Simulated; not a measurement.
**LaB3H: what a guessed cell relaxes into**

Aim: relax a trial structure of LaB3H and see where it ends.

Computed with an electronic-structure code (DFT PBE, scalar-relativistic, plane waves, PAW, unless a step's input says otherwise).

2 further runs of the same task are left out: 1 that didn't finish, 1 set aside as unsound or not needed.

### Step 1. The system as given

Symmetry: Pmmm, No. 47, orthorhombic system. The conventional cell has a = 2.676 Å, b = 3.415 Å, c = 4.322 Å, α = 90.00°, β = 90.00°, γ = 90.00°. Around La (site symmetry mmm) lie 2 H at 1.71 Å and 4 B at 2.17 Å. B (site symmetry m2m) has 1 B at 1.54 Å in its first shell of neighbours. B (site symmetry mmm) has 2 H at 1.34 Å and 4 La at 2.17 Å in its first shell of neighbours. H (site symmetry mmm) has 2 B at 1.34 Å and 2 La at 1.71 Å in its first shell of neighbours.

Structure file:

```
La B H
1.0
     2.67638    0.00000    0.00000
     0.00000    3.41550    0.00000
     0.00000    0.00000    4.32204
La B H
1 3 1
Direct
  0.00000 0.50000 0.00000
  0.50000 0.27438 0.50000
  0.50000 0.72562 0.50000
  0.50000 0.00000 0.00000
  0.00000 0.00000 0.00000
```

The cell is invented: random cell by space group and Wyckoff sites (Pmmm, No. 47). The dimensions are guesses.

### Step 2. The guess as it stands, on a coarse mesh

Input file input.yaml:

```yaml
crystal:
  lattice:
    - [2.67637517, 0.0, 0.0]
    - [0.0, 3.41549724, 0.0]
    - [0.0, 0.0, 4.32203537]
  atoms:
    - { symbol: La, position: [0.0, 0.5, 0.0] }
    - { symbol: B, position: [0.5, 0.27438348, 0.5] }
    - { symbol: B, position: [0.5, 0.72561652, 0.5] }
    - { symbol: B, position: [0.5, 0.0, 0.0] }
    - { symbol: H, position: [0.0, 0.0, 0.0] }
basis:
  ecutwfc: 420
kpoints:
  mp_grid: { grid: [6, 6, 4] }
hamiltonian:
  xc: pbe
scf:
  occupations: { method: gaussian, width: 0.1 }
  lower_state_search: "off"
output:
  forces: true
  stress: true
  eigenvalues: true
```

Started as:

```bash
$ dft run input.yaml --threads 1 --pin off --max-ram 2560MiB --backend cpu --events-out ev --progress --plain --runs-dir out
```

Standard output, shortened:

```text
Warning: RAYON_NUM_THREADS=1 ignored (pool sized by the plan → 1); use --threads N
[...]
Pseudopotentials: kind: paw
Pseudopotential: La, paw, valence charge 11, recommended cutoff 420 eV (normal), La.paw
Pseudopotential: B, paw, valence charge 3, recommended cutoff 420 eV (normal), B.paw
Pseudopotential: H, paw, valence charge 1, recommended cutoff 420 eV (normal), H.paw
Functional definition: PBE
[...]
Crystal: 5 atoms, lattice volume = 39.508 Å³
Basis set: ecut = 420 eV, 785 PW (Γ), exchange–correlation on 36×48×60 points (8 copies of the dense FFT grid, shifted against one another)
Bands: 16, of which v1, the nominal top of the filled ones, is band 11 counted from 1 (10 counted from 0)
Symmetry: 8 space group operations
[...]
Fermi energy:    16.309856 eV
[...]
--- Forces (eV/Å), atoms counted from 1 ---
  atom   1  La     0.00000000     0.00000000     0.00000000
  atom   2  B      0.00000000    -4.01145627    -0.00000000
  atom   3  B     -0.00000000     4.01145627     0.00000000
  atom   4  B     -0.00000000     0.00000000     0.00000000
  atom   5  H     -0.00000000     0.00000000     0.00000000
[...]
--- Stress (GPa, compression-positive) ---
      102.493605       0.000000      -0.000000
        0.000000     160.666653      -0.000000
       -0.000000      -0.000000      34.485969
  P = ⅓ Tr σ = 99.2154 GPa (992.154 kbar)
--- Band table (eV; the first three rows and the last of 48) ---
  k-point 0: bands = ["-16.0327", "-0.4637", "-0.0442", "4.2896", "4.3395", "5.3241", "12.2014", "13.4719", "14.5818", "17.1641", "17.4766", "17.7915", "18.1097", "18.3675", "18.5715", "20.4531"]
[...]
```

Run time: 4.5 s. Hardware: 1 thread of Arm Neoverse N1, shared host; peak memory 0.32 GiB.

From the probe: pressure 99.2 GPa, largest force 4.01 eV/Å, gap on this mesh none (metal). A guess like this is first relaxed loosely on the coarse mesh.

[end of part 1 of 4]
